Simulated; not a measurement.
# NiP: from a guess to a relaxed structure

The task: take a trial cell of NiP to zero force and stress.

Method: DFT PBE, scalar-relativistic, plane waves, PAW.

## Step 1: Starting point

It takes space group Pm-3m (No. 221, cubic). The conventional cell has a = 3.235 Å, b = 3.235 Å, c = 3.235 Å, α = 90.00°, β = 90.00°, γ = 90.00°. Ni (site symmetry m-3m) is surrounded by 8 P at 2.80 Å. P (site symmetry m-3m) has 8 Ni at 2.80 Å as nearest neighbours.

Coordinates:

```cif
data_structure
_symmetry_space_group_name_H-M 'Pm-3m'
_symmetry_Int_Tables_number 221
_cell_length_a 3.2349
_cell_length_b 3.2349
_cell_length_c 3.2349
_cell_angle_alpha 90.000
_cell_angle_beta 90.000
_cell_angle_gamma 90.000
_cell_volume 33.85
loop_
_atom_site_label
_atom_site_type_symbol
_atom_site_symmetry_multiplicity
_atom_site_Wyckoff_symbol
_atom_site_fract_x
_atom_site_fract_y
_atom_site_fract_z
_atom_site_occupancy
Ni1 Ni 1 a 0.00000 0.00000 0.00000 1
P1 P 1 b 0.50000 0.50000 0.50000 1
```

A structure generator made this guess: random cell by space group and Wyckoff sites (Pm-3m, No. 221). Its size is a rough estimate.

## Step 2: Probe: one point on a coarse mesh

input.yaml

```yaml
crystal:
  lattice:
    - [3.2348707, 0.0, 0.0]
    - [0.0, 3.2348707, 0.0]
    - [0.0, 0.0, 3.2348707]
  atoms:
    - { symbol: Ni, position: [0.0, 0.0, 0.0], spin: 2.0 }
    - { symbol: P, position: [0.5, 0.5, 0.5] }
basis:
  ecutwfc: 420
kpoints:
  mp_grid: { grid: [6, 6, 6] }
hamiltonian:
  xc: pbe
scf:
  occupations: { method: gaussian, width: 0.1 }
  lower_state_search: "off"
output:
  forces: true
  stress: true
  eigenvalues: true
  populations: true
magnetization:
  spin_polarized: true
```

Command:

```bash
> dft run input.yaml --threads 1 --pin off --max-ram 2560MiB --backend cpu --events-out ev --progress --plain --runs-dir out
```

What it wrote (excerpt; [...] marks lines left out):

```text
Warning: RAYON_NUM_THREADS=1 ignored (pool sized by the plan → 1); use --threads N
[...]
Pseudopotentials: kind: paw
Pseudopotential: Ni, paw, valence charge 18, recommended cutoff 420 eV (normal), Ni.paw
Pseudopotential: P, paw, valence charge 5, recommended cutoff 420 eV (normal), P.paw
Functional definition: PBE
[...]
Crystal: 2 atoms, lattice volume = 33.851 Å³
Basis set: ecut = 420 eV, 691 PW (Γ), exchange–correlation on 48×48×48 points (8 copies of the dense FFT grid, shifted against one another)
Bands: 17, of which v1, the nominal top of the filled ones, is band 12 counted from 1 (11 counted from 0)
Symmetry: 48 space group operations
Space group: Pm-3m (ITA 221), of the structure as read, at distance tolerance 3.2e-5 Å
Magnetic group: BNS 221.92 (UNI 1594), of the structure as read, at distance tolerance 3.2e-5 Å
k-points: 20 of 216
[...]
Starting moments: Σ|m| = 2 μB on 1 of 2 sites
[...]
SCF iter   1: F=—  HF=-6595.085808 eV  |F-HF|=—  |Δ(HF+E_count)|=         —  Δρ=2.34e-1 (↑4.09e-2 ↓2.34e-1)  dr2=1.20e1  dr2_m=5.41e0  M=0.157 μB ∫|m|=0.458 μB  β_m=0.30  ethr=3.10e-3  ⟨swp⟩=5.0  Hψ=3229  notcnv=0
[...]
spin-set hold released at iteration 3 (the charge has settled, or the pull on large starting moments outlasts its swing): the magnetisation degrees of freedom join the quasi-Newton model from the next iteration; the mixer history was flushed
[...]
SCF iter  17: F=-6594.419881 eV  HF=-6594.419881 eV  |F-HF|=7.28e-12  |Δ(HF+E_count)|=  7.82e-11  Δρ=1.84e-7 (↑1.84e-7 ↓1.56e-7)  dr2=1.98e-11  dr2_m=5.65e-12  M=0.000 μB ∫|m|=0.000 μB  ethr=2.79e-12  ⟨swp⟩=1.1  Hψ=1737  notcnv=0
WARN: the starting moments were not kept: the SCF closed with an absolute magnetisation of 3.6e-6 μB, where they sum to 2 μB in size (1 site). That is at most 0.1 of that sum. Measured as dr2_m measures the in/out step, that magnetisation stands 1.8e-12 eV from none, at or under the [...]
SCF converged after 17 iterations
Magnetization: 0.0000 μB (11.5000 up, 11.5000 down)
Absolute magnetization: 0.0000 μB (∫|ρ↑−ρ↓|, with the PAW one-centre terms)
Spin contamination: 0.0000 ħ² per cell (⟨S²⟩ above its minimum at these occupations)
Per-site moments (μB) at R_I (Å): [(1.1395778015334193e-6, 1.1556105842151543), (-1.4070386646866976e-6, 1.1556105842151543)]
Free energy (F): -6594.419881 eV
[...]
E sigma→0 (E₀):  -6594.418558 eV
Entropy (-TS):   -0.002646 eV (-1.323 meV/atom)
Fermi energy:    9.496779 eV
[...]
--- Forces (eV/Å), atoms counted from 1 ---
  atom   1  Ni     0.00000000     0.00000000     0.00000000
  atom   2  P      0.00000000    -0.00000000    -0.00000000
[...]
--- Stress (GPa, compression-positive) ---
      -25.472267       0.000000       0.000000
        0.000000     -25.472267       0.000000
       -0.000000       0.000000     -25.472267
  P = ⅓ Tr σ = -25.4723 GPa (-254.723 kbar)
--- Band table (eV; the first three rows and the last of 40) ---
  k-point 0 ↑: bands = ["-93.1146", "-53.5287", "-53.5287", "-53.5287", "-2.7038", "7.6918", "7.6918", "8.5867", "8.5867", "8.5867", "9.8684", "9.8684", "9.8684", "12.4480", "16.2660", "16.2660", "24.1616"]
[...]
--- Löwdin populations: 2 sites ---
  site symbol       q [e]    m [muB]
     0     Ni     17.4665     0.0000
     1      P      5.3314    -0.0000
  spilling = 0.008785 (of n_electrons = 23.000000)
```

It took 3.3 s on 1 thread of Arm Neoverse V1, shared host; peak memory 0.23 GiB.

By site:

```
atom  Löwdin electrons
 Ni1             17.47
  P2              5.33
```

The Löwdin counts miss 0.20 of the 23 electrons, which the atomic orbitals do not span, so they are no charges.

The probe gives pressure -25.5 GPa, largest force 0.00 eV/Å, gap on this mesh none (metal). A guess like this is first relaxed loosely on the coarse mesh.

## Step 3: Coarse relaxation

input.yaml: that of step 2 with these lines changed.

```diff
@@ -24 +24,6 @@
   spin_polarized: true
+relax:
+  adjacent_minimum: "off"
+  f_tol: 0.04
+  max_steps: 70
+  cell: { stress_tol: 0.4 }
```

Command:

```bash
> dft run input.yaml --threads 1 --pin off --max-ram 2560MiB --backend cpu --events-out ev --progress --plain --runs-dir out
```

What it wrote:

```text
Warning: RAYON_NUM_THREADS=1 ignored (pool sized by the plan → 1); use --threads N
Engine: dft, aarch64-unknown-linux-gnu
[... 4 set-up lines as earlier in the session ...]
  parameter kappa = 0.804
  parameter beta = 0.06672455060314922
  exchange = pbe_x(kappa = kappa, mu = beta*pi^2/3)
  correlation = pbe_c(beta = beta)
Crystal: 2 atoms, lattice volume = 33.851 Å³
Basis set: ecut = 420 eV, 691 PW (Γ), exchange–correlation on 48×48×48 points (8 copies of the dense FFT grid, shifted against one another)
Bands: 17, of which v1, the nominal top of the filled ones, is band 12 counted from 1 (11 counted from 0)
[... 2 set-up lines as earlier in the session ...]
Magnetic group: BNS 221.92 (UNI 1594), of the structure as read, at distance tolerance 3.2e-5 Å
k-points: 20 of 216
Non-local potential: Ni, projectors of the file, l = 0: 3, l = 1: 2, l = 2: 3, l = 3: 1
Non-local potential: P, projectors of the file, l = 0: 2, l = 1: 2, l = 2: 2
PAW form: soft (Blöchl's): semilocal exchange-correlation on the pseudo side does not see the compensation charge
PAW one-centre angular grid: Ni, 590 points (default); XC on 64 Gauss nodes
PAW one-centre angular grid: P, 110 points (default); XC on 64 Gauss nodes
Initial density: superposition of atomic densities (chi_scale 0.1, normalization cell)
Starting moments: Σ|m| = 2 μB on 1 of 2 sites
Initial wavefunctions: pseudopotential atomic-orbital guess
Functional: x = pbe(κ = 0.804, μ = 0.2195149727645171), c = pbe(β = 0.06672455060314922)
SCF iter   1: F=—  HF=-6595.085837 eV  |F-HF|=—  |Δ(HF+E_count)|=         —  Δρ=2.34e-1 (↑4.09e-2 ↓2.34e-1)  dr2=1.20e1  dr2_m=5.41e0  M=0.157 μB ∫|m|=0.458 μB  β_m=0.30  ethr=3.10e-3  ⟨swp⟩=4.9  Hψ=3228  notcnv=0
preconditioner: auto → none  [metal: Δε(μ)=0.205 eV  Ē_g=9.469 eV  σ=0.100 eV  W_gap=0.50  n_scr=6 (ndim 8)  ℏωp=24.7 eV  f_vac=0.000  D(μ)=0.34/eV (n_scr^D=0)  sad-step TF]
SCF iter   2: F=—  HF=-6594.514974 eV  |F-HF|=—  |Δ(HF+E_count)|=   5.71e-1  Δρ=1.27e-1 (↑1.27e-1 ↓2.43e-2)  dr2=4.66e0  dr2_m=9.57e-1  M=1.064 μB ∫|m|=1.371 μB  β_m=0.30  ethr=3.10e-3  ⟨swp⟩=3.2  Hψ=1801  notcnv=0  defer=44
SCF iter   3: F=—  HF=-6593.988566 eV  |F-HF|=—  |Δ(HF+E_count)|=   5.26e-1  Δρ=1.08e-1 (↑7.91e-2 ↓1.08e-1)  dr2=3.48e-1  dr2_m=2.70e0  M=0.661 μB ∫|m|=0.882 μB  β_m=0.30  ethr=3.10e-3  ⟨swp⟩=2.6  Hψ=1506  notcnv=0  defer=32
Mixer restart at iter 3: flushing history
spin-set hold released at iteration 3 (the charge has settled, or the pull on large starting moments outlasts its swing): the magnetisation degrees of freedom join the quasi-Newton model from the next iteration; the mixer history was flushed
SCF iter   4: F=—  HF=-6594.212769 eV  |F-HF|=—  |Δ(HF+E_count)|=   2.24e-1  Δρ=8.24e-2 (↑8.24e-2 ↓1.65e-2)  dr2=1.31e0  dr2_m=7.19e-1  M=0.877 μB ∫|m|=1.093 μB  β_m=0.37  ethr=1.51e-3  ⟨swp⟩=2.2  Hψ=1200  notcnv=0  defer=38
SCF iter   5: F=—  HF=-6595.516411 eV  |F-HF|=—  |Δ(HF+E_count)|=    1.30e0  Δρ=2.01e-1 (↑2.33e-2 ↓2.01e-1)  dr2=1.24e1  dr2_m=2.89e0  M=0.116 μB ∫|m|=0.358 μB  β_m=0.09  ethr=1.51e-3  ⟨swp⟩=3.2  Hψ=1670  notcnv=0  defer=36  recentre
SCF iter   6: F=—  HF=-6594.201765 eV  |F-HF|=—  |Δ(HF+E_count)|=    1.31e0  Δρ=6.12e-2 (↑5.11e-2 ↓6.12e-2)  dr2=4.88e-2  dr2_m=9.73e-1  M=0.515 μB ∫|m|=0.731 μB  β_m=0.06  ethr=1.51e-3  ⟨swp⟩=3.0  Hψ=1704  notcnv=0  defer=45
SCF iter   7: F=—  HF=-6594.387812 eV  |F-HF|=—  |Δ(HF+E_count)|=   1.86e-1  Δρ=9.32e-2 (↑2.34e-2 ↓9.32e-2)  dr2=1.37e0  dr2_m=1.03e0  M=0.170 μB ∫|m|=0.501 μB  β_m=0.11  ethr=2.12e-4  ⟨swp⟩=2.1  Hψ=1576  notcnv=0  defer=43
SCF iter   8: F=—  HF=-6594.430949 eV  |F-HF|=—  |Δ(HF+E_count)|=   4.31e-2  Δρ=2.70e-2 (↑2.70e-2 ↓5.62e-3)  dr2=2.90e-1  dr2_m=4.24e-2  M=0.049 μB ∫|m|=0.206 μB  β_m=0.55  ethr=2.12e-4  ⟨swp⟩=3.0  Hψ=1392  notcnv=0  defer=42
SCF iter   9: F=—  HF=-6594.423895 eV  |F-HF|=—  |Δ(HF+E_count)|=   7.05e-3  Δρ=2.73e-2 (↑6.26e-3 ↓2.73e-2)  dr2=2.72e-1  dr2_m=5.16e-2  M=-0.083 μB ∫|m|=0.132 μB  β_m=0.64  ethr=2.12e-4  ⟨swp⟩=2.2  Hψ=1254  notcnv=0  defer=39
SCF iter  10: F=—  HF=-6594.420425 eV  |F-HF|=—  |Δ(HF+E_count)|=   3.47e-3  Δρ=9.71e-3 (↑9.71e-3 ↓1.94e-3)  dr2=2.88e-2  dr2_m=8.12e-3  M=-0.013 μB ∫|m|=0.054 μB  β_m=0.81  ethr=2.12e-4  ⟨swp⟩=2.0  Hψ=1001  notcnv=0  defer=39
SCF iter  11: F=—  HF=-6594.419354 eV  |F-HF|=—  |Δ(HF+E_count)|=   1.07e-3  Δρ=4.39e-3 (↑2.38e-3 ↓4.39e-3)  dr2=1.12e-3  dr2_m=3.53e-3  M=0.010 μB ∫|m|=0.037 μB  β_m=0.86  ethr=1.25e-4  ⟨swp⟩=1.2  Hψ=970  notcnv=0  defer=39
SCF iter  12: F=—  HF=-6594.419876 eV  |F-HF|=—  |Δ(HF+E_count)|=   5.22e-4  Δρ=1.74e-4 (↑1.74e-4 ↓8.20e-5)  dr2=1.24e-5  dr2_m=3.70e-6  M=0.000 μB ∫|m|=0.003 μB  β_m=0.87  ethr=4.85e-6  ⟨swp⟩=2.2  Hψ=886  notcnv=0  defer=38
SCF iter  13: F=—  HF=-6594.419881 eV  |F-HF|=—  |Δ(HF+E_count)|=   4.61e-6  Δρ=1.14e-4 (↑1.14e-4 ↓2.06e-5)  dr2=4.48e-6  dr2_m=1.10e-6  M=0.000 μB ∫|m|=0.001 μB  β_m=0.93  ethr=5.37e-8  ⟨swp⟩=2.2  Hψ=937  notcnv=0  defer=38
SCF iter  14: F=—  HF=-6594.419881 eV  |F-HF|=—  |Δ(HF+E_count)|=   2.35e-7  Δρ=3.32e-5 (↑3.32e-5 ↓4.53e-6)  dr2=3.62e-7  dr2_m=9.21e-8  M=0.000 μB ∫|m|=0.000 μB  β_m=0.97  ethr=1.95e-8  ⟨swp⟩=1.4  Hψ=705  notcnv=0  defer=38
iter 15 did not close the SCF: its close was put off for a magnetic moment that had not settled (scf_convergence_deferred on its scf_iter line)
SCF iter  15: F=-6594.419881 eV  HF=-6594.419881 eV  |F-HF|=1.37e-9  |Δ(HF+E_count)|=   4.59e-9  Δρ=3.95e-6 (↑1.85e-6 ↓3.95e-6)  dr2=1.52e-9  dr2_m=2.34e-9  M=0.000 μB ∫|m|=0.000 μB  β_m=0.85  ethr=4.35e-10  ⟨swp⟩=9.7  Hψ=3260  notcnv=0
iter 16 did not close the SCF: its close was put off for a magnetic moment that had not settled (scf_convergence_deferred on its scf_iter line)
SCF iter  16: F=-6594.419881 eV  HF=-6594.419881 eV  |F-HF|=1.54e-9  |Δ(HF+E_count)|=  4.82e-11  Δρ=2.18e-6 (↑2.18e-6 ↓8.07e-7)  dr2=1.62e-9  dr2_m=2.52e-10  M=0.000 μB ∫|m|=0.000 μB  β_m=0.78  ethr=6.59e-12  ⟨swp⟩=1.6  Hψ=1959  notcnv=0
SCF iter  17: F=-6594.419881 eV  HF=-6594.419881 eV  |F-HF|=5.55e-11  |Δ(HF+E_count)|=  2.73e-11  Δρ=3.22e-7 (↑3.22e-7 ↓2.29e-7)  dr2=7.05e-11  dr2_m=5.71e-12  M=0.000 μB ∫|m|=0.000 μB  ethr=6.59e-12  ⟨swp⟩=1.2  Hψ=1716  notcnv=0
WARN: the starting moments were not kept: the SCF closed with an absolute magnetisation of 4.8e-6 μB, where they sum to 2 μB in size (1 site). That is at most 0.1 of that sum. Measured as dr2_m measures the in/out step, that magnetisation stands 7.0e-12 eV from none, at or under the dr2_threshold of 1.0e-7 eV: it is no larger than a step whose dr2_m would equal this threshold. The system may hold no moment; this SCF shows only that its start led to no more than that. To try another start: raise the starting moments (crystal.atoms[].spin, magnetization.per_species, magnetization.initial_magnetization, or on a non-collinear deck that types none of these the spinor_matrix: blocks that start its atoms; where the total moment is fixed, keep their sum and leave initial_magnetization as it is; typed ones take the place of any that the run laid by itself, positive ones on a crystal's lanthanoids without a Hubbard term where scf.initial_density.shell_occupations: [] is typed) or, if the notice of its spin-set hold's release reads "site moments contracting" or "site moments show no strong build", lengthen the hold (scf.mixing.spin_hold: { on: { confirm: 4 } }). Each may lead to a state that holds a moment. A second SCF, from the converged charge density, with the starting moments and any scf.initial_density.shell_occupations laid on it anew, would have followed, and was not run: the deck does not ask for one (magnetization.retry_lost_moments is false, the default). To let it run, set magnetization.retry_lost_moments: true and run the deck again, where that key's refused combinations let it; where memory then withholds it, that run's warning says so.
SCF 1 converged in 17 iterations: F = -6594.419881 eV  dr2 = 7.05e-11
relax step   1: F+E_penalty+E_count = -6594.41988078 eV  Δ(F+E_penalty+E_count) = +0.000e0 eV  max|allowed force component| = 8.480e-30 eV/Å  Δτ_max = 0.0000 Å  P = -25.472 GPa  Ω = 33.851 Å³  (17 SCF iters, dr2 threshold 1.00e-7 eV, accepted)
[... 22 lines left out ...]
relax step   2: F+E_penalty+E_count = -6595.11538999 eV  Δ(F+E_penalty+E_count) = -6.955e-1 eV  max|allowed force component| = 1.019e-30 eV/Å  Δτ_max = 0.0000 Å  P = -20.516 GPa  Ω = 29.138 Å³  energy of the carried Pulay correction = +1.050e-3 eV  (11 SCF iters, dr2 threshold 2.00e-7 eV, accepted)
[... 19 lines left out ...]
relax step   3: F+E_penalty+E_count = -6595.49403822 eV  Δ(F+E_penalty+E_count) = -3.786e-1 eV  max|allowed force component| = 1.972e-31 eV/Å  Δτ_max = 0.0000 Å  P = -5.240 GPa  Ω = 24.884 Å³  energy of the carried Pulay correction = +2.142e-3 eV  (10 SCF iters, dr2 threshold 2.00e-7 eV, accepted)
[... 16 lines left out ...]
relax step   4: F+E_penalty+E_count = -6595.50801080 eV  Δ(F+E_penalty+E_count) = -1.397e-2 eV  max|allowed force component| = 3.123e-31 eV/Å  Δτ_max = 0.0000 Å  P = +0.639 GPa  Ω = 23.969 Å³  energy of the carried Pulay correction = +2.398e-3 eV  (9 SCF iters, dr2 threshold 2.00e-7 eV, accepted)
[... 14 lines left out ...]
relax step   5: F+E_penalty+E_count = -6595.50816560 eV  Δ(F+E_penalty+E_count) = -1.548e-4 eV  max|allowed force component| = 3.944e-31 eV/Å  Δτ_max = 0.0000 Å  P = +0.007 GPa  Ω = 24.058 Å³  energy of the carried Pulay correction = +2.373e-3 eV  (7 SCF iters, dr2 threshold 2.00e-7 eV, accepted)
[... 12 lines left out ...]
relax step   6: F+E_penalty+E_count = -6595.50562721 eV  Δ(F+E_penalty+E_count) = +2.538e-3 eV  max|allowed force component| = 3.780e-31 eV/Å  Δτ_max = 0.0000 Å  P = -0.001 GPa  Ω = 24.058 Å³  stress off target by 1.11e-3 GPa  SCF on the basis re-selected at this cell (its energy is not comparable with the rows above)  (6 SCF iters)
basis re-selected at this cell: Δ(F+E_penalty+E_count) = +2.538e-3 eV, ΔP = -0.008 GPa vs the last step (what re-selecting the basis moved, of the pressure what is left beyond the Pulay correction that the steps carried, after the strain that the cell walked since its last selection, with what the two solves' SCF thresholds leave and, on support functions, any second-order correction that the steps lacked; it is no measure of the basis error at this ecutwfc). The dense FFT grid was sized anew with the basis: this SCF ran on 20×20×20 points, the steps before it on 24×24×24, so part of this shift can come from that change (see relax.cell in the input reference). This SCF's stress stands 1.11e-3 GPa from its target on what of the cell is left free (relax.cell.stress_tol is 4.00e-1 GPa) and its largest allowed force component is 3.78e-31 eV/Å (relax.f_tol is 4.00e-2 eV/Å): within both
SCF converged after 6 iterations
Magnetization: -0.0000 μB (11.5000 up, 11.5000 down)
Absolute magnetization: 0.0000 μB (∫|ρ↑−ρ↓|, with the PAW one-centre terms)
Spin contamination: 0.0000 ħ² per cell (⟨S²⟩ above its minimum at these occupations)
Per-site moments (μB) at R_I (Å): [(-1.316085073523696e-7, 1.0312794156805012), (8.23403576949408e-8, 1.0312794156805012)]
Free energy (F): -6595.505627 eV
Harris-Foulkes:  -6595.505627 eV  (|F-HF|=7.37e-11)
Internal energy: -6595.503688 eV  (E = F + TS)
E sigma→0 (E₀):  -6595.504658 eV
Entropy (-TS):   -0.001939 eV (-0.969 meV/atom)
Fermi energy:    15.520484 eV
--- Per-component energies (eV) ---
  E_band       = -295.830700
  E_kinetic    = 355.034691
  E_local      = -4277.129194  (includes V_loc(G=0)·N_el)
  E_nonlocal   = 674.702204
  E_hartree    = 1831.986167
  E_xc         = -146.585957
  E_vxc        = -170.650828  (∫ρ·V_xc dr)
  E_paw        = -2203.882827  (= ΣΔE_a)
  E_vpaw       = -541.759490  (= ΣTr[D̂ρ^β])
  E_aug_tail   = 0.000466  (compensation charges beyond the density's cutoff)
  E_ewald      = -2829.629238
  E_smearing   = -0.001939  (= −TS)
  E_closure    = 0.000000  (closes the sum)
  Σ components = -6595.505627   (vs F -6595.505627, Δ=0.00e0)
--- Forces (eV/Å), atoms counted from 1 ---
  atom   1  Ni     0.00000000     0.00000000    -0.00000000
  atom   2  P     -0.00000000    -0.00000000     0.00000000
  max |Σ_I F_I| component: 4.27e-31 eV/Å
--- Stress (GPa, compression-positive) ---
       -0.001106       0.000000       0.000000
        0.000000      -0.001106       0.000000
        0.000000       0.000000      -0.001106
  P = ⅓ Tr σ = -0.0011 GPa (-0.011 kbar)
--- Band table (eV; the first three rows and the last of 40) ---
  k-point 0 ↑: bands = ["-87.9542", "-48.3629", "-48.3629", "-48.3629", "0.4266", "12.0804", "12.0804", "13.7880", "13.7880", "13.7880", "15.9303", "15.9303", "15.9303", "21.8241", "22.2707", "22.2707", "32.5838"]
  k-point 1 ↑: bands = ["-87.9538", "-48.3685", "-48.3624", "-48.3624", "0.8729", "11.2678", "12.2101", "13.3346", "13.3346", "13.8157", "14.4948", "16.7613", "16.7613", "22.2309", "22.2466", "25.2025", "29.3557"]
  k-point 2 ↑: bands = ["-87.9531", "-48.3797", "-48.3616", "-48.3616", "2.1121", "8.5014", "12.4856", "12.7717", "12.7717", "13.8715", "14.2992", "18.3876", "18.3876", "22.1337", "23.0186", "25.8260", "25.8260"]
  k-point 19 ↓: bands = ["-87.9501", "-48.3810", "-48.3810", "-48.3810", "8.4807", "9.4827", "9.4827", "9.4827", "14.3858", "14.3858", "16.7845", "16.7845", "16.7845", "16.9562", "16.9562", "16.9562", "22.9064"]
--- Relaxed structure (5 steps of the walk, 5 accepted, 1 SCFs on fresh bases) ---
  F+E_penalty+E_count = -6595.50562721 eV   max|allowed force component| = 3.780e-31 eV/Å   (the final SCF, on the basis selected at the relaxed cell)
  cell:  # Å, volume = 24.0583 Å³
    - [2.886833688498702, -1.4043239177823592e-33, 6.580260643323056e-34]
    - [1.4203733339855864e-33, 2.886833688498702, -2.5679065925163143e-34]
    - [-8.827178911774832e-34, -2.5679065925163143e-34, 2.886833688498702]
  atoms:
    - { symbol: Ni, position: [1.587640948070236e-34, 1.667022995473747e-33, -7.938204740350955e-35] }
    - { symbol: P, position: [0.5, 0.5, 0.5] }
--- Löwdin populations: 2 sites ---
  site symbol       q [e]    m [muB]
     0     Ni     17.4853    -0.0000
     1      P      5.2361     0.0000
  spilling = 0.012113 (of n_electrons = 23.000000)
```

It took 13 s on 1 thread of Arm Neoverse V1, shared host; peak memory 0.24 GiB.

Step by step:

| step | energy from step 1 (eV/cell) | largest force component (eV/Å) | pressure (GPa) | volume (Å³) |
| --- | --- | --- | --- | --- |
| 1 | 0.0000 | 0.0000 | -25.47 | 33.85 |
| 2 | -0.6955 | 0.0000 | -20.52 | 29.14 |
| 3 | -1.0742 | 0.0000 | -5.24 | 24.88 |
| 4 | -1.0881 | 0.0000 | 0.64 | 23.97 |
| 5 | -1.0883 | 0.0000 | 0.01 | 24.06 |
| 6 | -1.0857 | 0.0000 | 0.00 | 24.06 |

Step 1 is the start. Step 6 repeats the geometry before it on a plane-wave basis chosen anew for that cell, so its energy need not be comparable with the rows above.

|  | before | after | change |
| --- | --- | --- | --- |
| a (Å) | 3.235 | 2.887 | -10.8 % |
| b (Å) | 3.235 | 2.887 | -10.8 % |
| c (Å) | 3.235 | 2.887 | -10.8 % |
| volume (Å³/atom) | 16.93 | 12.03 | -28.9 % |
| shortest distance (Å) | 2.801 | 2.500 | -10.8 % |
| space group (0.01 Å) | Pm-3m | Pm-3m | same |

Forces and stress were held to the start's 48 operations: a distortion of lower symmetry was not tested.

By site:

```
atom  Löwdin electrons
 Ni1             17.49
  P2              5.24
```

The Löwdin counts miss 0.28 of the 23 electrons, which the atomic orbitals do not span, so they are no charges.

(Part 1 of 2 ends here.)
